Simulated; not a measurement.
# MgZn2S3: from a guess to a relaxed structure

The task: take a trial cell of MgZn2S3 to zero force and stress.

Method: DFT PBE, scalar-relativistic, plane waves, PAW.

## 1. Starting point

The structure is tetragonal, space group I4/mmm (No. 139). Conventional cell: a = 3.808 Å, b = 3.808 Å, c = 16.156 Å, α = 90.00°, β = 90.00°, γ = 90.00°. Mg (site symmetry 4/mmm) has 6 S at 2.69 Å as nearest neighbours. Zn (site symmetry 4mm) is surrounded by 6 S at 2.69 Å. S (site symmetry 4/mmm) has 4 Mg at 2.69 Å and 2 Zn at 2.69 Å as nearest neighbours. S (site symmetry 4mm) is surrounded by 5 Zn at 2.69 Å and 1 Mg at 2.69 Å.

Structure file:

```
Mg Zn S
1.0
    -1.90401    1.90401    8.07804
     1.90401   -1.90401    8.07804
     1.90401    1.90401   -8.07804
Mg Zn S
1 2 3
Direct
  0.50000 0.50000 0.00000
  0.83333 0.83333 0.00000
  0.16667 0.16667 0.00000
  0.00000 0.00000 0.00000
  0.66667 0.66667 0.00000
  0.33333 0.33333 0.00000
```

The start is an ordering of an alloy on its end members' structure types: elements ordered on the sites of the MgS type, Zn/Mg on Mg (I4/mmm, No. 139).

## 2. A first look at the guess

File input.yaml:

```yaml
crystal:
  lattice:
    - [-1.90401153, 1.90401153, 8.0780368]
    - [1.90401153, -1.90401153, 8.0780368]
    - [1.90401153, 1.90401153, -8.0780368]
  atoms:
    - { symbol: Mg, position: [0.5, 0.5, 0.0] }
    - { symbol: Zn, position: [0.83333333, 0.83333333, 0.0] }
    - { symbol: Zn, position: [0.16666667, 0.16666667, 0.0] }
    - { symbol: S, position: [0.0, 0.0, 0.0] }
    - { symbol: S, position: [0.66666667, 0.66666667, 0.0] }
    - { symbol: S, position: [0.33333333, 0.33333333, 0.0] }
basis:
  ecutwfc: 420
kpoints:
  mp_grid: { grid: [6, 6, 6] }
hamiltonian:
  xc: pbe
scf:
  occupations: { method: gaussian, width: 0.1 }
  lower_state_search: "off"
output:
  forces: true
  stress: true
  eigenvalues: true
```

The run is started by

```console
dft run input.yaml --threads 1 --pin off --max-ram 2560MiB --backend cpu --events-out ev --progress --plain --runs-dir out
```

Standard output, cut to the lines that bear on the results:

```text
Warning: RAYON_NUM_THREADS=1 ignored (pool sized by the plan → 1); use --threads N
[...]
Pseudopotentials: kind: paw
Pseudopotential: Mg, paw, valence charge 10, recommended cutoff 420 eV (normal), Mg.paw
Pseudopotential: Zn, paw, valence charge 12, recommended cutoff 420 eV (normal), Zn.paw
Pseudopotential: S, paw, valence charge 6, recommended cutoff 420 eV (normal), S.paw
Functional definition: PBE
[...]
Crystal: 6 atoms, lattice volume = 117.140 Å³
Basis set: ecut = 420 eV, 2287 PW (Γ), FFT grids on a1+a3, a2+a3, a3, exchange–correlation on 54×54×120 points (8 copies of the dense FFT grid, shifted against one another)
Bands: 32, of which v1, the nominal top of the filled ones, is band 26 counted from 1 (25 counted from 0)
Symmetry: 16 space group operations
Space group: I4/mmm (ITA 139), of the structure as read, at distance tolerance 4.9e-5 Å
k-points: 30 of 216
[...]
SCF iter   1: F=—  HF=-11272.451300 eV  |F-HF|=—  |Δ(HF+E_count)|=         —  Δρ=1.24e-3  dr2=3.35e-3  ethr=1.77e-3  ⟨swp⟩=6.3  Hψ=4345  notcnv=0
[...]
SCF iter   7: F=-11272.450643 eV  HF=-11272.450643 eV  |F-HF|=3.99e-9  |Δ(HF+E_count)|=   2.11e-7  Δρ=2.48e-6  dr2=6.67e-9  ethr=1.92e-10  ⟨swp⟩=6.2  Hψ=3803  notcnv=0
[...]
SCF converged after 7 iterations
Free energy (F): -11272.450643 eV
[...]
E sigma→0 (E₀):  -11272.450497 eV
Entropy (-TS):   -0.000293 eV (-0.049 meV/atom)
Fermi energy:    5.997229 eV
[...]
--- Forces (eV/Å), atoms counted from 1 ---
  atom   1  Mg    -0.00000000     0.00000000     0.00000000
  atom   2  Zn    -0.00000000     0.00000000    -0.07122937
  atom   3  Zn     0.00000000     0.00000000     0.07122937
  atom   4  S      0.00000000     0.00000000     0.00000000
  atom   5  S      0.00000000    -0.00000000     0.25906237
  atom   6  S      0.00000000    -0.00000000    -0.25906237
[...]
--- Stress (GPa, compression-positive) ---
       -8.185090       0.000000       0.000000
        0.000000      -8.185090      -0.000000
        0.000000      -0.000000      -8.098602
  P = ⅓ Tr σ = -8.1563 GPa (-81.563 kbar)
--- Band table (eV; the first three rows and the last of 30) ---
[...]
```

Wall time 7.7 s (1 thread of Arm Neoverse V1, shared host); peak memory 0.39 GiB.

The probe gives pressure -8.2 GPa, largest force 0.26 eV/Å, gap on this mesh 0.26 eV. A guess like this is first relaxed loosely on the coarse mesh.

## 3. Rough relaxation on the coarse mesh

input.yaml: that of step 2 with these lines changed.

```diff
@@ -25 +25,6 @@
   eigenvalues: true
+relax:
+  adjacent_minimum: "off"
+  f_tol: 0.04
+  max_steps: 70
+  cell: { stress_tol: 0.4 }
```

The run is started by

```console
dft run input.yaml --threads 1 --pin off --max-ram 2560MiB --backend cpu --events-out ev --progress --plain --runs-dir out
```

Standard output:

```text
Warning: RAYON_NUM_THREADS=1 ignored (pool sized by the plan → 1); use --threads N
basis.fft_grid_basis auto: the FFT boxes are laid along the combinations [[1, 0, 1], [0, 1, 1], [0, 0, 1]] of the cell's own vectors, 3.808, 3.808 and 8.515 Å long. The dense box has 27×27×60 points. Along the cell's own vectors, as sized, it would have 60×60×60, 4.94 times as many. Of the 16 symmetry operations that the crystal satisfies within crystal.symmetry.tolerance (time reversal apart; of a slab, those that keep its plane) the dense box along the cell's own vectors carries 16, and the one as laid loses 12 of those. basis.fft_grid_basis: typed keeps the cell's own vectors: state it where this run's energies or levels are differenced outside the engine with another run's, or held beside a run that keeps those vectors.
Engine: dft, aarch64-unknown-linux-gnu
[... 5 set-up lines as earlier in the session ...]
  parameter kappa = 0.804
  parameter beta = 0.06672455060314922
  exchange = pbe_x(kappa = kappa, mu = beta*pi^2/3)
  correlation = pbe_c(beta = beta)
Crystal: 6 atoms, lattice volume = 117.140 Å³
Basis set: ecut = 420 eV, 2287 PW (Γ), FFT grids on a1+a3, a2+a3, a3, exchange–correlation on 54×54×120 points (8 copies of the dense FFT grid, shifted against one another)
Bands: 32, of which v1, the nominal top of the filled ones, is band 26 counted from 1 (25 counted from 0)
[... 2 set-up lines as earlier in the session ...]
k-points: 30 of 216
Non-local potential: Mg, projectors of the file, l = 0: 3, l = 1: 2, l = 2: 1
Non-local potential: Zn, projectors of the file, l = 0: 2, l = 1: 2, l = 2: 3, l = 3: 1
Non-local potential: S, projectors of the file, l = 0: 2, l = 1: 2, l = 2: 2
PAW form: soft (Blöchl's): semilocal exchange-correlation on the pseudo side does not see the compensation charge
PAW one-centre angular grid: Mg, 110 points (default); XC on 64 Gauss nodes
PAW one-centre angular grid: Zn, 590 points (default); XC on 64 Gauss nodes
PAW one-centre angular grid: S, 110 points (default); XC on 64 Gauss nodes
Initial density: superposition of atomic densities (neutral atoms: chi_scale 0, normalization atom), corrected by the library's trained network
Initial wavefunctions: pseudopotential atomic-orbital guess
Functional: x = pbe(κ = 0.804, μ = 0.2195149727645171), c = pbe(β = 0.06672455060314922)
SCF iter   1: F=—  HF=-11272.451300 eV  |F-HF|=—  |Δ(HF+E_count)|=         —  Δρ=1.24e-3  dr2=3.35e-3  ethr=1.77e-3  ⟨swp⟩=6.3  Hψ=4345  notcnv=0
preconditioner: auto → Resta (q_TF=auto, 2.383 Å⁻¹)  ε∞=6.3  [insulator: Δε(μ)=0.275 eV  Ē_g=9.860 eV  σ=0.100 eV  W_gap=0.95  n_scr=26 (ndim 8)  ℏωp=22.8 eV  f_vac=0.000  D(μ)=0.05/eV (n_scr^D=0)  ε∞_Penn≈6.3]
SCF iter   2: F=—  HF=-11272.450373 eV  |F-HF|=—  |Δ(HF+E_count)|=   9.27e-4  Δρ=6.54e-4  dr2=6.91e-4  ethr=6.44e-6  ⟨swp⟩=2.2  Hψ=1823  notcnv=0
SCF iter   3: F=—  HF=-11272.450381 eV  |F-HF|=—  |Δ(HF+E_count)|=   8.33e-6  Δρ=2.54e-4  dr2=1.66e-4  ethr=1.33e-6  ⟨swp⟩=2.6  Hψ=1690  notcnv=0
SCF iter   4: F=—  HF=-11272.450369 eV  |F-HF|=—  |Δ(HF+E_count)|=   1.19e-5  Δρ=1.78e-4  dr2=2.63e-5  ethr=3.19e-7  ⟨swp⟩=2.0  Hψ=1452  notcnv=0
SCF iter   5: F=—  HF=-11272.450642 eV  |F-HF|=—  |Δ(HF+E_count)|=   2.73e-4  Δρ=4.90e-5  dr2=2.51e-6  ethr=5.05e-8  ⟨swp⟩=2.0  Hψ=1453  notcnv=0
SCF iter   6: F=—  HF=-11272.450643 eV  |F-HF|=—  |Δ(HF+E_count)|=   1.50e-6  Δρ=1.53e-5  dr2=2.94e-7  ethr=4.82e-9  ⟨swp⟩=2.0  Hψ=1459  notcnv=0
SCF iter   7: F=-11272.450643 eV  HF=-11272.450643 eV  |F-HF|=3.99e-9  |Δ(HF+E_count)|=   2.11e-7  Δρ=2.48e-6  dr2=6.66e-9  ethr=1.92e-10  ⟨swp⟩=8.0  Hψ=4127  notcnv=0
SCF 1 converged in 7 iterations: F = -11272.450643 eV  dr2 = 6.66e-9
relax step   1: F+E_penalty+E_count = -11272.45064335 eV  Δ(F+E_penalty+E_count) = +0.000e0 eV  max|allowed force component| = 2.591e-1 eV/Å  Δτ_max = 0.0000 Å  P = -8.156 GPa  Ω = 117.140 Å³  (7 SCF iters, dr2 threshold 1.00e-7 eV, accepted)
Crystal: 6 atoms, lattice volume = 100.907 Å³
Basis set: ecut = 420 eV, 1933 PW (Γ), FFT grids on a1+a3, a2+a3, a3, exchange–correlation on 54×54×120 points (8 copies of the dense FFT grid, shifted against one another)
Initial density: handed on by an earlier stage of this run
Initial wavefunctions: those handed on with the density
iter 1 solved again at ethr=8.09e-5 eV; its pass at ethr=3.10e-3 eV (dr2=4.20e-2 eV) is discarded
SCF iter   1: F=—  HF=-11272.900639 eV  |F-HF|=—  |Δ(HF+E_count)|=         —  Δρ=4.64e-3  dr2=4.11e-2  ethr=8.09e-5  ⟨swp⟩=1.0  Hψ=4769  notcnv=0
preconditioner: auto → Resta (q_TF=auto, 2.443 Å⁻¹)  ε∞=6.5  [insulator: Δε(μ)=0.433 eV  Ē_g=10.489 eV  σ=0.100 eV  W_gap=1.00  n_scr=20 (ndim 8)  ℏωp=24.5 eV  f_vac=0.000  D(μ)=0.00/eV (n_scr^D=0)  ε∞_Penn≈6.5]
SCF iter   2: F=—  HF=-11272.890796 eV  |F-HF|=—  |Δ(HF+E_count)|=   9.84e-3  Δρ=2.73e-3  dr2=1.30e-2  ethr=7.91e-5  ⟨swp⟩=2.1  Hψ=1394  notcnv=0
SCF iter   3: F=—  HF=-11272.889212 eV  |F-HF|=—  |Δ(HF+E_count)|=   1.58e-3  Δρ=1.22e-3  dr2=1.40e-3  ethr=2.49e-5  ⟨swp⟩=2.0  Hψ=1527  notcnv=0
SCF iter   4: F=—  HF=-11272.888610 eV  |F-HF|=—  |Δ(HF+E_count)|=   6.02e-4  Δρ=6.84e-4  dr2=3.81e-4  ethr=2.70e-6  ⟨swp⟩=2.0  Hψ=1498  notcnv=0
SCF iter   5: F=—  HF=-11272.888631 eV  |F-HF|=—  |Δ(HF+E_count)|=   2.12e-5  Δρ=1.40e-4  dr2=2.12e-5  ethr=7.33e-7  ⟨swp⟩=2.0  Hψ=1468  notcnv=0  defer=1
SCF iter   6: F=—  HF=-11272.888640 eV  |F-HF|=—  |Δ(HF+E_count)|=   9.11e-6  Δρ=3.40e-5  dr2=1.14e-6  ethr=4.08e-8  ⟨swp⟩=2.1  Hψ=1719  notcnv=0  defer=1
SCF iter   7: F=-11272.888641 eV  HF=-11272.888641 eV  |F-HF|=7.44e-9  |Δ(HF+E_count)|=   8.08e-7  Δρ=6.08e-6  dr2=3.17e-8  ethr=1.15e-9  ⟨swp⟩=6.3  Hψ=4359  notcnv=0
SCF 2 converged in 7 iterations: F = -11272.888641 eV  dr2 = 3.17e-8
relax step   2: F+E_penalty+E_count = -11272.88864091 eV  Δ(F+E_penalty+E_count) = -4.380e-1 eV  max|allowed force component| = 7.522e-2 eV/Å  Δτ_max = 0.0464 Å  P = +1.206 GPa  Ω = 100.907 Å³  energy of the carried Pulay correction = +4.272e-3 eV  (7 SCF iters, dr2 threshold 6.00e-7 eV, accepted)
Crystal: 6 atoms, lattice volume = 102.719 Å³
Basis set: ecut = 420 eV, 2005 PW (Γ), FFT grids on a1+a3, a2+a3, a3, exchange–correlation on 54×54×120 points (8 copies of the dense FFT grid, shifted against one another)
iter 1 solved again at ethr=2.79e-6 eV; its pass at ethr=3.10e-3 eV (dr2=1.45e-3 eV) is discarded
SCF iter   1: F=—  HF=-11272.895078 eV  |F-HF|=—  |Δ(HF+E_count)|=         —  Δρ=1.25e-3  dr2=1.51e-3  ethr=2.79e-6  ⟨swp⟩=1.9  Hψ=4553  notcnv=0
preconditioner: auto → Resta (q_TF=auto, 2.436 Å⁻¹)  ε∞=6.4  [insulator: Δε(μ)=0.392 eV  Ē_g=10.412 eV  σ=0.100 eV  W_gap=0.99  n_scr=20 (ndim 8)  ℏωp=24.3 eV  f_vac=0.000  D(μ)=0.01/eV (n_scr^D=0)  ε∞_Penn≈6.4]
SCF iter   2: F=—  HF=-11272.894689 eV  |F-HF|=—  |Δ(HF+E_count)|=   3.88e-4  Δρ=6.14e-4  dr2=3.32e-4  ethr=2.79e-6  ⟨swp⟩=2.1  Hψ=1533  notcnv=0
SCF iter   3: F=—  HF=-11272.894703 eV  |F-HF|=—  |Δ(HF+E_count)|=   1.36e-5  Δρ=1.14e-4  dr2=1.79e-5  ethr=6.38e-7  ⟨swp⟩=2.0  Hψ=1527  notcnv=0
SCF iter   4: F=—  HF=-11272.894707 eV  |F-HF|=—  |Δ(HF+E_count)|=   4.00e-6  Δρ=3.50e-5  dr2=9.67e-7  ethr=3.44e-8  ⟨swp⟩=2.6  Hψ=1680  notcnv=0
SCF iter   5: F=—  HF=-11272.894707 eV  |F-HF|=—  |Δ(HF+E_count)|=   2.79e-7  Δρ=3.12e-5  dr2=5.94e-7  ethr=1.15e-9  ⟨swp⟩=6.8  Hψ=4445  notcnv=0
SCF iter   6: F=-11272.894707 eV  HF=-11272.894707 eV  |F-HF|=8.27e-8  |Δ(HF+E_count)|=   2.65e-7  Δρ=9.92e-6  dr2=8.14e-8  ethr=1.14e-9  ⟨swp⟩=4.8  Hψ=3614  notcnv=0
SCF 3 converged in 6 iterations: F = -11272.894707 eV  dr2 = 8.14e-8
relax step   3: F+E_penalty+E_count = -11272.89470690 eV  Δ(F+E_penalty+E_count) = -6.066e-3 eV  max|allowed force component| = 4.335e-2 eV/Å  Δτ_max = 0.0113 Å  P = -0.269 GPa  Ω = 102.719 Å³  energy of the carried Pulay correction = +3.764e-3 eV  (6 SCF iters, dr2 threshold 6.00e-7 eV, accepted)
Crystal: 6 atoms, lattice volume = 102.442 Å³
Basis set: ecut = 420 eV, 1989 PW (Γ), FFT grids on a1+a3, a2+a3, a3, exchange–correlation on 54×54×120 points (8 copies of the dense FFT grid, shifted against one another)
iter 1 solved again at ethr=2.56e-7 eV; its pass at ethr=3.10e-3 eV (dr2=1.33e-4 eV) is discarded
SCF iter   1: F=—  HF=-11272.895482 eV  |F-HF|=—  |Δ(HF+E_count)|=         —  Δρ=4.95e-4  dr2=1.38e-4  ethr=2.56e-7  ⟨swp⟩=2.7  Hψ=4321  notcnv=0
preconditioner: auto → Resta (q_TF=auto, 2.437 Å⁻¹)  ε∞=6.5  [insulator: Δε(μ)=0.404 eV  Ē_g=10.423 eV  σ=0.100 eV  W_gap=1.00  n_scr=20 (ndim 8)  ℏωp=24.3 eV  f_vac=0.000  D(μ)=0.00/eV (n_scr^D=0)  ε∞_Penn≈6.5]
SCF iter   2: F=—  HF=-11272.895435 eV  |F-HF|=—  |Δ(HF+E_count)|=   4.69e-5  Δρ=2.31e-4  dr2=2.77e-5  ethr=2.56e-7  ⟨swp⟩=2.0  Hψ=1234  notcnv=0
SCF iter   3: F=—  HF=-11272.895500 eV  |F-HF|=—  |Δ(HF+E_count)|=   6.50e-5  Δρ=3.00e-5  dr2=1.27e-6  ethr=5.34e-8  ⟨swp⟩=2.0  Hψ=1369  notcnv=0
SCF iter   4: F=—  HF=-11272.895501 eV  |F-HF|=—  |Δ(HF+E_count)|=   3.72e-7  Δρ=1.33e-5  dr2=1.61e-7  ethr=2.45e-9  ⟨swp⟩=2.0  Hψ=1510  notcnv=0
SCF iter   5: F=-11272.895501 eV  HF=-11272.895501 eV  |F-HF|=1.28e-7  |Δ(HF+E_count)|=   5.73e-9  Δρ=1.01e-5  dr2=6.61e-8  ethr=2.26e-10  ⟨swp⟩=4.8  Hψ=3728  notcnv=0
SCF 4 converged in 5 iterations: F = -11272.895501 eV  dr2 = 6.61e-8
relax step   4: F+E_penalty+E_count = -11272.89550066 eV  Δ(F+E_penalty+E_count) = -7.938e-4 eV  max|allowed force component| = 2.203e-2 eV/Å  Δτ_max = 0.0051 Å  P = -0.035 GPa  Ω = 102.442 Å³  energy of the carried Pulay correction = +3.841e-3 eV  (5 SCF iters, dr2 threshold 1.17e-7 eV, accepted)
Basis set: ecut = 420 eV, 1989 PW (Γ), FFT grids on a1+a3, a2+a3, a3, exchange–correlation on 50×50×120 points (8 copies of the dense FFT grid, shifted against one another)
Initial wavefunctions: pseudopotential atomic-orbital guess (no wavefunctions were taken with the density)
iter 1 solved again at ethr=9.28e-8 eV; its pass at ethr=3.10e-3 eV (dr2=4.83e-5 eV) is discarded
SCF iter   1: F=—  HF=-11272.891432 eV  |F-HF|=—  |Δ(HF+E_count)|=         —  Δρ=1.71e-4  dr2=8.87e-6  ethr=9.28e-8  ⟨swp⟩=2.9  Hψ=6624  notcnv=0
preconditioner: auto → Resta (q_TF=auto, 2.437 Å⁻¹)  ε∞=6.5  [insulator: Δε(μ)=0.402 eV  Ē_g=10.423 eV  σ=0.100 eV  W_gap=1.00  n_scr=20 (ndim 8)  ℏωp=24.3 eV  f_vac=0.000  D(μ)=0.01/eV (n_scr^D=0)  ε∞_Penn≈6.5]
SCF iter   2: F=—  HF=-11272.891433 eV  |F-HF|=—  |Δ(HF+E_count)|=   6.10e-7  Δρ=2.70e-4  dr2=3.69e-5  ethr=1.71e-8  ⟨swp⟩=2.0  Hψ=1547  notcnv=0
SCF iter   3: F=—  HF=-11272.891516 eV  |F-HF|=—  |Δ(HF+E_count)|=   8.31e-5  Δρ=5.31e-5  dr2=1.28e-6  ethr=1.71e-8  ⟨swp⟩=2.1  Hψ=1516  notcnv=0
SCF iter   4: F=—  HF=-11272.891515 eV  |F-HF|=—  |Δ(HF+E_count)|=   8.97e-7  Δρ=8.73e-6  dr2=2.57e-8  ethr=2.46e-9  ⟨swp⟩=2.0  Hψ=1494  notcnv=0
SCF iter   5: F=-11272.891516 eV  HF=-11272.891516 eV  |F-HF|=1.56e-9  |Δ(HF+E_count)|=   1.95e-7  Δρ=1.67e-6  dr2=9.61e-10  ethr=7.38e-12  ⟨swp⟩=5.9  Hψ=4215  notcnv=0
SCF 5 converged in 5 iterations: F = -11272.891516 eV  dr2 = 9.61e-10
relax step   5: F+E_penalty+E_count = -11272.89151552 eV  Δ(F+E_penalty+E_count) = +3.985e-3 eV  max|allowed force component| = 2.189e-2 eV/Å  Δτ_max = 0.0000 Å  P = -0.035 GPa  Ω = 102.442 Å³  stress off target by 1.20e-1 GPa  SCF on the basis re-selected at this cell (its energy is not comparable with the rows above)  (5 SCF iters)
basis re-selected at this cell: Δ(F+E_penalty+E_count) = +3.985e-3 eV, ΔP = -0.000 GPa vs the last step (what re-selecting the basis moved, of the pressure what is left beyond the Pulay correction that the steps carried, after the strain that the cell walked since its last selection, with what the two solves' SCF thresholds leave and, on support functions, any second-order correction that the steps lacked; it is no measure of the basis error at this ecutwfc). The dense FFT grid was sized anew with the basis: this SCF ran on 25×25×60 points, the steps before it on 27×27×60, so part of this shift can come from that change (see relax.cell in the input reference). This SCF's stress stands 1.20e-1 GPa from its target on what of the cell is left free (relax.cell.stress_tol is 4.00e-1 GPa) and its largest allowed force component is 2.19e-2 eV/Å (relax.f_tol is 4.00e-2 eV/Å): within both
SCF converged after 5 iterations
Free energy (F): -11272.891516 eV
Harris-Foulkes:  -11272.891516 eV  (|F-HF|=1.56e-9)
Internal energy: -11272.891489 eV  (E = F + TS)
E sigma→0 (E₀):  -11272.891502 eV
Entropy (-TS):   -0.000026 eV (-0.004 meV/atom)
Fermi energy:    7.808048 eV
--- Per-component energies (eV) ---
  E_band       = -251.136448
  E_kinetic    = 660.552115
  E_local      = -5354.802469  (includes V_loc(G=0)·N_el)
  E_nonlocal   = 1414.865751
  E_hartree    = 2140.501003
  E_xc         = -594.675594
  E_vxc        = -403.894054  (∫ρ·V_xc dr)
  E_paw        = -5756.143141  (= ΣΔE_a)
  E_vpaw       = -848.859222  (= ΣTr[D̂ρ^β])
  E_aug_tail   = -0.000733  (compensation charges beyond the density's cutoff)
  E_ewald      = -3783.188421
  E_smearing   = -0.000026  (= −TS)
  E_closure    = -0.000000  (closes the sum)
  Σ components = -11272.891516   (vs F -11272.891516, Δ=0.00e0)
--- Forces (eV/Å), atoms counted from 1 ---
  atom   1  Mg     0.00000000     0.00000000    -0.00000000
  atom   2  Zn     0.00000000    -0.00000000    -0.02188790
  atom   3  Zn     0.00000000     0.00000000     0.02188790
  atom   4  S      0.00000000     0.00000000     0.00000000
  atom   5  S     -0.00000000     0.00000000     0.01366052
  atom   6  S     -0.00000000    -0.00000000    -0.01366052
  max |Σ_I F_I| component: 5.20e-18 eV/Å
--- Stress (GPa, compression-positive) ---
        0.006741      -0.000000      -0.000000
       -0.000000       0.006741       0.000000
        0.000000      -0.000000      -0.119580
  P = ⅓ Tr σ = -0.0354 GPa (-0.354 kbar)
--- Band table (eV; the first three rows and the last of 30) ---
  k-point 0: bands = ["-67.5862", "-34.3463", "-34.3368", "-34.3368", "-5.8878", "-4.6209", "-4.5918", "1.1360", "1.2612", "1.2839", "1.3543", "1.3895", "1.4171", "1.4171", "1.4332", "1.5098", "1.5098", "3.7797", "4.0468", "5.5726", "5.5726", "5.8042", "5.8042", "7.0292", "7.0877", "7.0877", "8.9791", "9.0265", "11.0042", "12.4510", "13.5250", "16.0102"]
  k-point 1: bands = ["-67.5862", "-34.3462", "-34.3377", "-34.3376", "-5.5006", "-4.4122", "-4.3978", "1.1390", "1.1987", "1.2127", "1.2251", "1.2879", "1.3671", "1.4092", "1.4897", "1.4976", "1.5070", "3.2008", "3.4907", "4.8613", "5.0035", "5.5316", "5.9434", "6.2577", "6.5848", "6.6292", "10.7535", "11.0401", "12.5102", "14.0505", "14.1334", "14.1892"]
  k-point 2: bands = ["-67.5861", "-34.3459", "-34.3394", "-34.3393", "-4.6266", "-4.1441", "-4.0822", "1.1061", "1.1892", "1.2368", "1.2739", "1.2958", "1.4048", "1.4630", "1.4935", "1.5264", "1.6075", "3.0422", "3.4680", "3.6809", "3.8763", "3.9271", "5.6501", "5.7014", "6.0849", "6.5559", "9.1275", "10.1915", "11.5401", "13.0135", "14.4736", "15.2023"]
  k-point 29: bands = ["-67.5862", "-34.3463", "-34.3368", "-34.3368", "-5.5961", "-5.3825", "-4.1203", "1.1820", "1.2830", "1.3552", "1.3896", "1.4062", "1.4062", "1.4330", "1.5238", "1.5238", "1.6858", "2.6803", "5.2662", "5.2662", "5.4679", "5.4946", "6.5676", "6.5676", "6.6077", "6.6077", "8.1199", "11.3458", "12.2835", "12.4037", "14.1369", "14.3327"]
--- Relaxed structure (4 steps of the walk, 4 accepted, 1 SCFs on fresh bases) ---
  F+E_penalty+E_count = -11272.89151552 eV   max|allowed force component| = 2.189e-2 eV/Å   (the final SCF, on the basis selected at the relaxed cell)
  cell:  # Å, volume = 102.4425 Å³
    - [-1.821571614482942, 1.821571614482942, 7.718406877336297]
    - [1.821571614482942, -1.821571614482942, 7.718406877336297]
    - [1.821571614482942, 1.821571614482942, -7.718406877336297]
  atoms:
    - { symbol: Mg, position: [0.49999999999999994, 0.49999999999999994, 1.1518184035677007e-35] }
    - { symbol: Zn, position: [0.8322411946803575, 0.8322411946803575, 9.520459516795318e-36] }
    - { symbol: Zn, position: [0.16775880531964243, 0.16775880531964243, 2.1023221971930191e-35] }
    - { symbol: S, position: [-4.4738682567253256e-21, -4.4738682567253564e-21, -4.296949127048154e-35] }
    - { symbol: S, position: [0.6692483727885034, 0.6692483727885034, -5.296916008853079e-36] }
    - { symbol: S, position: [0.3307516272114964, 0.3307516272114964, -2.8813348657059287e-36] }
```

Run time: 41 s. Hardware: 1 thread of Arm Neoverse V1, shared host; peak memory 0.42 GiB.

Relaxation path:

| step | energy from step 1 (eV/cell) | largest force component (eV/Å) | pressure (GPa) | volume (Å³) |
| --- | --- | --- | --- | --- |
| 1 | 0.0000 | 0.2591 | -8.16 | 117.14 |
| 2 | -0.4380 | 0.0752 | 1.21 | 100.91 |
| 3 | -0.4441 | 0.0433 | -0.27 | 102.72 |
| 4 | -0.4449 | 0.0220 | -0.03 | 102.44 |
| 5 | -0.4409 | 0.0219 | -0.04 | 102.44 |

Step 1 is the start. Step 5 repeats the geometry before it on a plane-wave basis chosen anew for that cell, so its energy need not be comparable with the rows above.

Lengths and angles in the start's conventional setting:

|  | before | after | change |
| --- | --- | --- | --- |
| a (Å) | 3.808 | 3.643 | -4.3 % |
| b (Å) | 3.808 | 3.643 | -4.3 % |
| c (Å) | 16.156 | 15.437 | -4.5 % |
| volume (Å³/atom) | 19.52 | 17.07 | -12.5 % |
| shortest distance (Å) | 2.693 | 2.516 | -6.6 % |
| space group (0.01 Å) | I4/mmm | I4/mmm | same |

Forces and stress were held to the start's 16 operations: a distortion of lower symmetry was not tested.

[end of part 1 of 2]
